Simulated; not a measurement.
# BeH2: a trial structure relaxed, part 2 of 3

The task: take a trial cell of BeH2 to zero force and stress.

DFT PBE, scalar-relativistic, plane waves, PAW. Earlier steps stand in the parts before.

**3. Rough relaxation on the coarse mesh**

input.yaml

```yaml
crystal:
  lattice:
    - [-3.58444897, 3.58444897, 2.143507]
    - [3.58444897, -3.58444897, 2.143507]
    - [3.58444897, 3.58444897, -2.143507]
  atoms:
    - { symbol: Be, position: [0.5, 0.5, 0.0] }
    - { symbol: Be, position: [0.25, 0.75, 0.5] }
    - { symbol: Be, position: [0.82517507, 0.625, 0.70017507] }
    - { symbol: Be, position: [0.92482493, 0.125, 0.29982493] }
    - { symbol: Be, position: [0.375, 0.17482493, 0.29982493] }
    - { symbol: Be, position: [0.875, 0.07517507, 0.70017507] }
    - { symbol: H, position: [0.65436877, 0.61121864, 0.82332334] }
    - { symbol: H, position: [0.7878953, 0.83104543, 0.17667666] }
    - { symbol: H, position: [0.38878136, 0.34563123, 0.17667666] }
    - { symbol: H, position: [0.16895457, 0.2121047, 0.82332334] }
    - { symbol: H, position: [0.9621047, 0.63878136, 0.54315012] }
    - { symbol: H, position: [0.09563123, 0.41895457, 0.45684988] }
    - { symbol: H, position: [0.36121864, 0.0378953, 0.45684988] }
    - { symbol: H, position: [0.58104543, 0.90436877, 0.54315012] }
    - { symbol: H, position: [0.59380915, 0.40619085, 0.5] }
    - { symbol: H, position: [0.84380915, 0.84380915, 0.6876183] }
    - { symbol: H, position: [0.15619085, 0.15619085, 0.3123817] }
    - { symbol: H, position: [0.90619085, 0.09380915, 0.5] }
basis:
  ecutwfc: 420
kpoints:
  mp_grid: { grid: [6, 6, 6] }
hamiltonian:
  xc: pbe
scf:
  occupations: { method: gaussian, width: 0.1 }
  lower_state_search: "off"
output:
  forces: true
  stress: true
  eigenvalues: true
relax:
  adjacent_minimum: "off"
  f_tol: 0.04
  max_steps: 70
  cell: { stress_tol: 0.4 }
```

Started as:

```sh
dft run input.yaml --threads 1 --pin off --max-ram 2560MiB --backend cpu --events-out ev --progress --plain --runs-dir out
```

What it wrote:

```text
Warning: RAYON_NUM_THREADS=1 ignored (pool sized by the plan → 1); use --threads N
Engine: dft, aarch64-unknown-linux-gnu
Pseudopotentials: kind: paw
Pseudopotential: Be, paw, valence charge 2, recommended cutoff 420 eV (normal), Be.paw
Pseudopotential: H, paw, valence charge 1, recommended cutoff 420 eV (normal), H.paw
Functional definition: PBE
  parameter kappa = 0.804
  parameter beta = 0.06672455060314922
  exchange = pbe_x(kappa = kappa, mu = beta*pi^2/3)
  correlation = pbe_c(beta = beta)
Crystal: 18 atoms, lattice volume = 110.161 Å³
Basis set: ecut = 420 eV, 2155 PW (Γ), exchange–correlation on 80×80×80 points (8 copies of the dense FFT grid, shifted against one another)
Bands: 30, of which v1, the nominal top of the filled ones, is band 12 counted from 1 (11 counted from 0)
Symmetry: 8 space group operations
Space group: I4122 (ITA 98), of the structure as read, at distance tolerance 4.8e-5 Å
k-points: 30 of 216 (time reversal used)
Non-local potential: Be, projectors of the file, l = 0: 2, l = 1: 2, l = 2: 1
Non-local potential: H, projectors of the file, l = 0: 2, l = 1: 1
PAW form: soft (Blöchl's): semilocal exchange-correlation on the pseudo side does not see the compensation charge
PAW one-centre angular grid: Be, 110 points (default); XC on 64 Gauss nodes
PAW one-centre angular grid: H, 110 points (default); XC on 64 Gauss nodes
Initial density: superposition of atomic densities (neutral atoms: chi_scale 0, normalization atom), corrected by the library's trained network
Initial wavefunctions: pseudopotential atomic-orbital guess
Functional: x = pbe(κ = 0.804, μ = 0.2195149727645171), c = pbe(β = 0.06672455060314922)
SCF iter   1: F=—  HF=-731.116937 eV  |F-HF|=—  |Δ(HF+E_count)|=         —  Δρ=1.43e-2  dr2=2.41e-1  ethr=1.77e-3  ⟨swp⟩=6.1  Hψ=4893  notcnv=0  defer=213
preconditioner: auto → none  [insulator: Δε(μ)=0.588 eV  Ē_g=13.499 eV  σ=0.100 eV  W_gap=1.00  n_scr=16 (ndim 8)  ℏωp=17.3 eV  f_vac=0.000  D(μ)=0.00/eV (n_scr^D=0)  ε∞_Penn≈2.6]
SCF iter   2: F=—  HF=-731.058979 eV  |F-HF|=—  |Δ(HF+E_count)|=   5.80e-2  Δρ=5.96e-3  dr2=2.88e-2  ethr=1.00e-3  ⟨swp⟩=3.0  Hψ=1539  notcnv=0  defer=356
SCF iter   3: F=—  HF=-731.060155 eV  |F-HF|=—  |Δ(HF+E_count)|=   1.18e-3  Δρ=1.72e-3  dr2=4.02e-3  ethr=1.20e-4  ⟨swp⟩=2.1  Hψ=892  notcnv=0  defer=356
SCF iter   4: F=—  HF=-731.060618 eV  |F-HF|=—  |Δ(HF+E_count)|=   4.63e-4  Δρ=4.20e-4  dr2=1.48e-4  ethr=1.68e-5  ⟨swp⟩=2.9  Hψ=909  notcnv=0  defer=356
SCF iter   5: F=—  HF=-731.060759 eV  |F-HF|=—  |Δ(HF+E_count)|=   1.41e-4  Δρ=5.53e-5  dr2=3.88e-6  ethr=6.18e-7  ⟨swp⟩=2.6  Hψ=882  notcnv=0  defer=356
SCF iter   6: F=—  HF=-731.060722 eV  |F-HF|=—  |Δ(HF+E_count)|=   3.68e-5  Δρ=1.96e-5  dr2=3.36e-7  ethr=1.62e-8  ⟨swp⟩=2.6  Hψ=1094  notcnv=0  defer=356
SCF iter   7: F=-731.060723 eV  HF=-731.060723 eV  |F-HF|=2.81e-8  |Δ(HF+E_count)|=   6.01e-7  Δρ=3.97e-6  dr2=1.40e-8  ethr=4.17e-10  ⟨swp⟩=10.6  Hψ=5750  notcnv=0
SCF 1 converged in 7 iterations: F = -731.060723 eV  dr2 = 1.40e-8
relax step   1: F+E_penalty+E_count = -731.06072261 eV  Δ(F+E_penalty+E_count) = +0.000e0 eV  max|allowed force component| = 3.768e0 eV/Å  Δτ_max = 0.0000 Å  P = +45.790 GPa  Ω = 110.161 Å³  (7 SCF iters, dr2 threshold 1.00e-7 eV, accepted)
Crystal: 18 atoms, lattice volume = 124.514 Å³
Basis set: ecut = 420 eV, 2455 PW (Γ), exchange–correlation on 80×80×80 points (8 copies of the dense FFT grid, shifted against one another)
Initial density: handed on by an earlier stage of this run
Initial wavefunctions: those handed on with the density
iter 1 solved again at ethr=3.09e-3 eV; its pass at ethr=3.10e-3 eV (dr2=7.42e-1 eV) is discarded
SCF iter   1: F=—  HF=-735.716411 eV  |F-HF|=—  |Δ(HF+E_count)|=         —  Δρ=2.23e-2  dr2=7.52e-1  ethr=3.09e-3  ⟨swp⟩=1.5  Hψ=4690  notcnv=0
preconditioner: auto → none  [insulator: Δε(μ)=1.411 eV  Ē_g=12.456 eV  σ=0.100 eV  W_gap=1.00  n_scr=16 (ndim 8)  ℏωp=16.3 eV  f_vac=0.000  D(μ)=0.00/eV (n_scr^D=0)  ε∞_Penn≈2.7]
SCF iter   2: F=—  HF=-735.547681 eV  |F-HF|=—  |Δ(HF+E_count)|=   1.69e-1  Δρ=6.23e-3  dr2=5.11e-2  ethr=3.09e-3  ⟨swp⟩=2.5  Hψ=1637  notcnv=0  defer=1
SCF iter   3: F=—  HF=-735.549992 eV  |F-HF|=—  |Δ(HF+E_count)|=   2.31e-3  Δρ=3.18e-3  dr2=8.60e-3  ethr=2.13e-4  ⟨swp⟩=2.1  Hψ=1349  notcnv=0  defer=20
SCF iter   4: F=—  HF=-735.553724 eV  |F-HF|=—  |Δ(HF+E_count)|=   3.73e-3  Δρ=4.89e-4  dr2=2.00e-4  ethr=3.58e-5  ⟨swp⟩=2.0  Hψ=954  notcnv=0  defer=20
SCF iter   5: F=—  HF=-735.553877 eV  |F-HF|=—  |Δ(HF+E_count)|=   1.53e-4  Δρ=1.01e-4  dr2=1.43e-5  ethr=8.32e-7  ⟨swp⟩=2.0  Hψ=937  notcnv=0  defer=25
SCF iter   6: F=-735.553882 eV  HF=-735.553881 eV  |F-HF|=1.28e-6  |Δ(HF+E_count)|=   4.11e-6  Δρ=3.13e-5  dr2=6.41e-7  ethr=7.50e-9  ⟨swp⟩=9.1  Hψ=5407  notcnv=0
SCF 2 converged in 6 iterations: F = -735.553882 eV  dr2 = 6.41e-7
relax step   2: F+E_penalty+E_count = -735.55388208 eV  Δ(F+E_penalty+E_count) = -4.493e0 eV  max|allowed force component| = 1.747e0 eV/Å  Δτ_max = 0.0694 Å  P = +28.718 GPa  Ω = 124.514 Å³  energy of the carried Pulay correction = -2.291e-2 eV  (6 SCF iters, dr2 threshold 1.80e-6 eV, accepted)
Crystal: 18 atoms, lattice volume = 140.259 Å³
Basis set: ecut = 420 eV, 2707 PW (Γ), exchange–correlation on 80×80×80 points (8 copies of the dense FFT grid, shifted against one another)
iter 1 solved again at ethr=2.90e-3 eV; its pass at ethr=3.10e-3 eV (dr2=6.96e-1 eV) is discarded
SCF iter   1: F=—  HF=-739.226763 eV  |F-HF|=—  |Δ(HF+E_count)|=         —  Δρ=2.16e-2  dr2=7.00e-1  ethr=2.90e-3  ⟨swp⟩=1.8  Hψ=4706  notcnv=0
preconditioner: auto → none  [insulator: Δε(μ)=2.391 eV  Ē_g=11.768 eV  σ=0.100 eV  W_gap=1.00  n_scr=16 (ndim 8)  ℏωp=15.4 eV  f_vac=0.014  D(μ)=0.00/eV (n_scr^D=0)  ε∞_Penn≈2.7]
SCF iter   2: F=—  HF=-739.070880 eV  |F-HF|=—  |Δ(HF+E_count)|=   1.56e-1  Δρ=7.23e-3  dr2=5.23e-2  ethr=2.90e-3  ⟨swp⟩=2.8  Hψ=1688  notcnv=0  defer=2
SCF iter   3: F=—  HF=-739.078091 eV  |F-HF|=—  |Δ(HF+E_count)|=   7.21e-3  Δρ=2.98e-3  dr2=7.45e-3  ethr=2.18e-4  ⟨swp⟩=2.2  Hψ=1414  notcnv=0  defer=40
SCF iter   4: F=—  HF=-739.081450 eV  |F-HF|=—  |Δ(HF+E_count)|=   3.36e-3  Δρ=5.83e-4  dr2=3.48e-4  ethr=3.11e-5  ⟨swp⟩=2.2  Hψ=955  notcnv=0  defer=40
SCF iter   5: F=—  HF=-739.081663 eV  |F-HF|=—  |Δ(HF+E_count)|=   2.13e-4  Δρ=1.15e-4  dr2=2.53e-5  ethr=1.45e-6  ⟨swp⟩=2.2  Hψ=950  notcnv=0  defer=50
SCF iter   6: F=-739.081671 eV  HF=-739.081669 eV  |F-HF|=1.57e-6  |Δ(HF+E_count)|=   5.82e-6  Δρ=2.99e-5  dr2=7.80e-7  ethr=7.50e-9  ⟨swp⟩=8.4  Hψ=5639  notcnv=0
SCF 3 converged in 6 iterations: F = -739.081671 eV  dr2 = 7.80e-7
relax step   3: F+E_penalty+E_count = -739.08167060 eV  Δ(F+E_penalty+E_count) = -3.528e0 eV  max|allowed force component| = 1.163e0 eV/Å  Δτ_max = 0.0993 Å  P = +16.668 GPa  Ω = 140.259 Å³  energy of the carried Pulay correction = -4.504e-2 eV  (6 SCF iters, dr2 threshold 1.80e-6 eV, accepted)
[... from here on, the SCF cycles and remarks between the steps are left out ...]
relax step   4: F+E_penalty+E_count = -742.24682536 eV  Δ(F+E_penalty+E_count) = -3.165e0 eV  max|allowed force component| = 1.025e0 eV/Å  Δτ_max = 0.1529 Å  P = +7.748 GPa  Ω = 159.182 Å³  energy of the carried Pulay correction = -6.828e-2 eV  (6 SCF iters, dr2 threshold 1.80e-6 eV, accepted)
relax step   5: F+E_penalty+E_count = -744.49089301 eV  Δ(F+E_penalty+E_count) = -2.244e0 eV  max|allowed force component| = 6.008e-1 eV/Å  Δτ_max = 0.1951 Å  P = +1.487 GPa  Ω = 175.599 Å³  energy of the carried Pulay correction = -8.602e-2 eV  (6 SCF iters, dr2 threshold 1.80e-6 eV, accepted)
relax step   6: F+E_penalty+E_count = -745.47283234 eV  Δ(F+E_penalty+E_count) = -9.819e-1 eV  max|allowed force component| = 3.134e-1 eV/Å  Δτ_max = 0.2000 Å  P = +0.450 GPa  Ω = 166.810 Å³  energy of the carried Pulay correction = -7.677e-2 eV  (6 SCF iters, dr2 threshold 1.80e-6 eV, accepted)
relax step   7: F+E_penalty+E_count = -745.66466965 eV  Δ(F+E_penalty+E_count) = -1.918e-1 eV  max|allowed force component| = 1.395e-1 eV/Å  Δτ_max = 0.1575 Å  P = -0.995 GPa  Ω = 160.841 Å³  energy of the carried Pulay correction = -7.016e-2 eV  (6 SCF iters, dr2 threshold 1.80e-6 eV, accepted)
relax step   8: F+E_penalty+E_count = -745.70098294 eV  Δ(F+E_penalty+E_count) = -3.631e-2 eV  max|allowed force component| = 2.501e-2 eV/Å  Δτ_max = 0.0243 Å  P = +0.198 GPa  Ω = 158.063 Å³  energy of the carried Pulay correction = -6.699e-2 eV  (5 SCF iters, dr2 threshold 1.80e-6 eV, accepted)
relax step   9: F+E_penalty+E_count = -745.85023656 eV  Δ(F+E_penalty+E_count) = -1.493e-1 eV  max|allowed force component| = 2.460e-2 eV/Å  Δτ_max = 0.0000 Å  P = +0.764 GPa  Ω = 158.063 Å³  stress off target by 7.89e-1 GPa  SCF on the basis re-selected at this cell (its energy is not comparable with the rows above)  (5 SCF iters)
relax step  10: F+E_penalty+E_count = -745.85759133 eV  Δ(F+E_penalty+E_count) = -7.355e-3 eV  max|allowed force component| = 2.702e-2 eV/Å  Δτ_max = 0.0141 Å  P = +0.117 GPa  Ω = 161.474 Å³  energy of the carried Pulay correction = -3.684e-3 eV  (5 SCF iters, dr2 threshold 1.56e-6 eV, accepted)
iter 1 solved again at ethr=3.89e-7 eV; its pass at ethr=3.10e-3 eV (dr2=9.32e-5 eV) is discarded
SCF iter   1: F=—  HF=-745.858652 eV  |F-HF|=—  |Δ(HF+E_count)|=         —  Δρ=2.09e-4  dr2=2.62e-6  ethr=3.89e-7  ⟨swp⟩=3.3  Hψ=7463  notcnv=0
preconditioner: auto → none  [insulator: Δε(μ)=4.311 eV  Ē_g=11.255 eV  σ=0.100 eV  W_gap=1.00  n_scr=16 (ndim 8)  ℏωp=14.3 eV  f_vac=0.009  D(μ)=0.00/eV (n_scr^D=0)  ε∞_Penn≈2.6]
SCF iter   2: F=—  HF=-745.860647 eV  |F-HF|=—  |Δ(HF+E_count)|=   1.99e-3  Δρ=1.04e-4  dr2=5.53e-7  ethr=1.09e-8  ⟨swp⟩=2.0  Hψ=1247  notcnv=0
SCF iter   3: F=—  HF=-745.861307 eV  |F-HF|=—  |Δ(HF+E_count)|=   6.60e-4  Δρ=1.66e-5  dr2=5.54e-8  ethr=2.30e-9  ⟨swp⟩=2.0  Hψ=1260  notcnv=0
SCF iter   4: F=-745.861323 eV  HF=-745.861323 eV  |F-HF|=1.00e-7  |Δ(HF+E_count)|=   1.60e-5  Δρ=1.55e-6  dr2=9.65e-10  ethr=4.80e-11  ⟨swp⟩=7.0  Hψ=4013  notcnv=0
SCF 11 converged in 4 iterations: F = -745.861323 eV  dr2 = 9.65e-10
relax step  11: F+E_penalty+E_count = -745.86132342 eV  Δ(F+E_penalty+E_count) = -3.732e-3 eV  max|allowed force component| = 2.711e-2 eV/Å  Δτ_max = 0.0000 Å  P = +0.127 GPa  Ω = 161.474 Å³  stress off target by 1.63e-1 GPa  SCF on the basis re-selected at this cell (its energy is not comparable with the rows above)  (4 SCF iters)
basis re-selected at this cell: Δ(F+E_penalty+E_count) = -3.732e-3 eV, ΔP = +0.010 GPa vs the last step (what re-selecting the basis moved, of the pressure what is left beyond the Pulay correction that the steps carried, after the strain that the cell walked since its last selection, with what the two solves' SCF thresholds leave and, on support functions, any second-order correction that the steps lacked; it is no measure of the basis error at this ecutwfc). This SCF's stress stands 1.63e-1 GPa from its target on what of the cell is left free (relax.cell.stress_tol is 4.00e-1 GPa) and its largest allowed force component is 2.71e-2 eV/Å (relax.f_tol is 4.00e-2 eV/Å): within both
SCF converged after 4 iterations
Free energy (F): -745.861323 eV
Harris-Foulkes:  -745.861323 eV  (|F-HF|=1.00e-7)
Internal energy: -745.861323 eV  (E = F + TS)
E sigma→0 (E₀):  -745.861323 eV
Fermi energy:    0.417673 eV
--- Per-component energies (eV) ---
  E_band       = -103.792843
  E_kinetic    = 284.949072
  E_local      = -334.630435  (includes V_loc(G=0)·N_el)
  E_nonlocal   = 47.118778
  E_hartree    = 87.254655
  E_xc         = -222.775015
  E_vxc        = -258.638289  (∫ρ·V_xc dr)
  E_paw        = -364.164224  (= ΣΔE_a)
  E_vpaw       = -17.085100  (= ΣTr[D̂ρ^β])
  E_aug_tail   = -0.016198  (compensation charges beyond the density's cutoff)
  E_ewald      = -243.597956
  E_smearing   = -0.000000  (= −TS)
  E_closure    = 0.000000  (closes the sum)
  Σ components = -745.861323   (vs F -745.861323, Δ=0.00e0)
--- Forces (eV/Å), atoms counted from 1 ---
  atom   1  Be    -0.00000000     0.00000000     0.00000000
  atom   2  Be     0.00000000     0.00000000     0.00000000
  atom   3  Be     0.00000000    -0.02710782    -0.00000000
  atom   4  Be     0.00000000     0.02710782     0.00000000
  atom   5  Be     0.02710782     0.00000000    -0.00000000
  atom   6  Be    -0.02710782     0.00000000    -0.00000000
  atom   7  H      0.00370984    -0.00651057     0.00453054
  atom   8  H     -0.00370984     0.00651057     0.00453054
  atom   9  H      0.00651057    -0.00370984    -0.00453054
  atom  10  H     -0.00651057     0.00370984    -0.00453054
  atom  11  H     -0.00370984    -0.00651057    -0.00453054
  atom  12  H      0.00370984     0.00651057    -0.00453054
  atom  13  H      0.00651057     0.00370984     0.00453054
  atom  14  H     -0.00651057    -0.00370984     0.00453054
  atom  15  H     -0.00748735     0.00748735     0.00000000
  atom  16  H      0.00748735     0.00748735    -0.00000000
  atom  17  H     -0.00748735    -0.00748735     0.00000000
  atom  18  H      0.00748735    -0.00748735    -0.00000000
  max |Σ_I F_I| component: 6.77e-17 eV/Å
--- Stress (GPa, compression-positive) ---
        0.109122      -0.000000      -0.000000
       -0.000000       0.109122       0.000000
       -0.000000       0.000000       0.162802
  P = ⅓ Tr σ = 0.1270 GPa (1.270 kbar)
--- Band table (eV; the first three rows and the last of 30) ---
  k-point 0: bands = ["-8.3118", "-5.7214", "-5.6381", "-5.6381", "-4.3675", "-3.6797", "-3.6797", "-3.3352", "-3.2833", "-3.0938", "-2.5205", "-2.5205", "2.5728", "4.0527", "4.1706", "4.1706", "5.9532", "6.7369", "6.7369", "6.9933", "7.1371", "7.1371", "7.1745", "7.9222", "7.9222", "8.2098", "8.2715", "9.3502", "9.7960", "10.0562"]
  k-point 1: bands = ["-8.2315", "-6.2859", "-5.5810", "-5.2440", "-4.2836", "-3.9673", "-3.6715", "-3.3304", "-3.1847", "-3.0810", "-2.4735", "-2.3664", "2.7189", "4.0594", "4.1626", "4.5002", "5.9139", "6.0605", "6.2989", "6.4732", "6.7093", "7.4189", "7.5249", "7.8378", "7.9930", "8.3604", "8.8685", "9.3757", "9.4514", "10.2649"]
  k-point 2: bands = ["-8.0058", "-6.8877", "-5.4329", "-5.0028", "-4.3713", "-4.2453", "-3.6131", "-3.3371", "-3.1476", "-3.0263", "-2.3519", "-2.0808", "3.1210", "4.0627", "4.3536", "4.9262", "5.2055", "5.6373", "5.7056", "5.9645", "6.7722", "7.1875", "7.2856", "8.0582", "8.1129", "8.3145", "8.9607", "9.1887", "9.7355", "9.9828"]
  k-point 29: bands = ["-7.0742", "-7.0005", "-7.0005", "-5.4884", "-4.1329", "-4.1329", "-3.6785", "-3.0584", "-2.5251", "-2.5251", "-2.4648", "-1.7375", "4.1260", "4.1260", "4.4621", "4.5923", "4.6537", "5.3237", "5.3237", "5.6948", "6.8554", "6.8554", "6.8984", "6.9328", "7.2744", "7.2744", "9.0311", "9.9421", "10.3801", "10.3801"]
--- Relaxed structure (9 steps of the walk, 9 accepted, 2 SCFs on fresh bases) ---
  F+E_penalty+E_count = -745.86132342 eV   max|allowed force component| = 2.711e-2 eV/Å   (the final SCF, on the basis selected at the relaxed cell)
  cell:  # Å, volume = 161.4744 Å³
    - [-4.117212924668873, 4.117212924668873, 2.3814263496754773]
    - [4.117212924668873, -4.117212924668873, 2.3814263496754773]
    - [4.117212924668873, 4.117212924668873, -2.3814263496754773]
  atoms:
    - { symbol: Be, position: [0.5, 0.5, -6.48638422502395e-19] }
    - { symbol: Be, position: [0.25000000000000006, 0.75, 0.5] }
    - { symbol: Be, position: [0.8311906463104983, 0.6249999999999999, 0.7061906463104984] }
    - { symbol: Be, position: [0.9188093536895015, 0.12499999999999994, 0.2938093536895014] }
    - { symbol: Be, position: [0.375, 0.16880935368950145, 0.29380935368950145] }
    - { symbol: Be, position: [0.875, 0.0811906463104985, 0.7061906463104985] }
    - { symbol: H, position: [0.6964980573105221, 0.5094778644442316, 0.883460217574014] }
    - { symbol: H, position: [0.6260176468702173, 0.8130378397365077, 0.11653978242598581] }
    - { symbol: H, position: [0.4905221355557684, 0.30350194268947805, 0.11653978242598581] }
    - { symbol: H, position: [0.18696216026349216, 0.3739823531297826, 0.883460217574014] }
    - { symbol: H, position: [1.1239823531297826, 0.7405221355557683, 0.6870201928662902] }
    - { symbol: H, position: [0.053501942689478055, 0.4369621602634922, 0.31297980713370965] }
    - { symbol: H, position: [0.25947786444423154, -0.12398235312978262, 0.31297980713370965] }
    - { symbol: H, position: [0.5630378397365077, 0.946498057310522, 0.6870201928662902] }
    - { symbol: H, position: [0.6071242030092656, 0.3928757969907344, 0.5] }
    - { symbol: H, position: [0.8571242030092656, 0.8571242030092656, 0.7142484060185312] }
    - { symbol: H, position: [0.14287579699073436, 0.14287579699073436, 0.2857515939814687] }
    - { symbol: H, position: [0.8928757969907343, 0.10712420300926564, 0.4999999999999999] }
```

Wall time 3.6 min (1 thread of Arm Neoverse N1, shared host); peak memory 0.42 GiB.

Relaxation path:

```
step  E - E(step 1) (eV/cell)  largest force component (eV/Å)  pressure (GPa)  volume (Å³)
   1                   0.0000                          3.7681           45.79       110.16
   2                  -4.4932                          1.7472           28.72       124.51
   3                  -8.0209                          1.1634           16.67       140.26
   4                 -11.1861                          1.0245            7.75       159.18
   5                 -13.4302                          0.6008            1.49       175.60
   6                 -14.4121                          0.3134            0.45       166.81
   7                 -14.6039                          0.1395           -0.99       160.84
   8                 -14.6403                          0.0250            0.20       158.06
   9                 -14.7895                          0.0246            0.76       158.06
  10                 -14.7969                          0.0270            0.12       161.47
  11                 -14.8006                          0.0271            0.13       161.47
```

Step 1 is the start. Steps 9, 11 each repeat the geometry before them on a plane-wave basis chosen anew, so the energy can jump there without any move.

Lengths and angles in the start's conventional setting:

|  | before | after | change |
| --- | --- | --- | --- |
| a (Å) | 7.169 | 8.234 | +14.9 % |
| b (Å) | 7.169 | 8.234 | +14.9 % |
| c (Å) | 4.287 | 4.763 | +11.1 % |
| volume (Å³/atom) | 6.12 | 8.97 | +46.6 % |
| shortest distance (Å) | 1.149 | 1.341 | +16.7 % |
| space group (0.01 Å) | I4_122 | I4_122 | same |

Forces and stress were held to the start's 8 operations: a distortion of lower symmetry was not tested.

(Continued in part 3 of 3.)
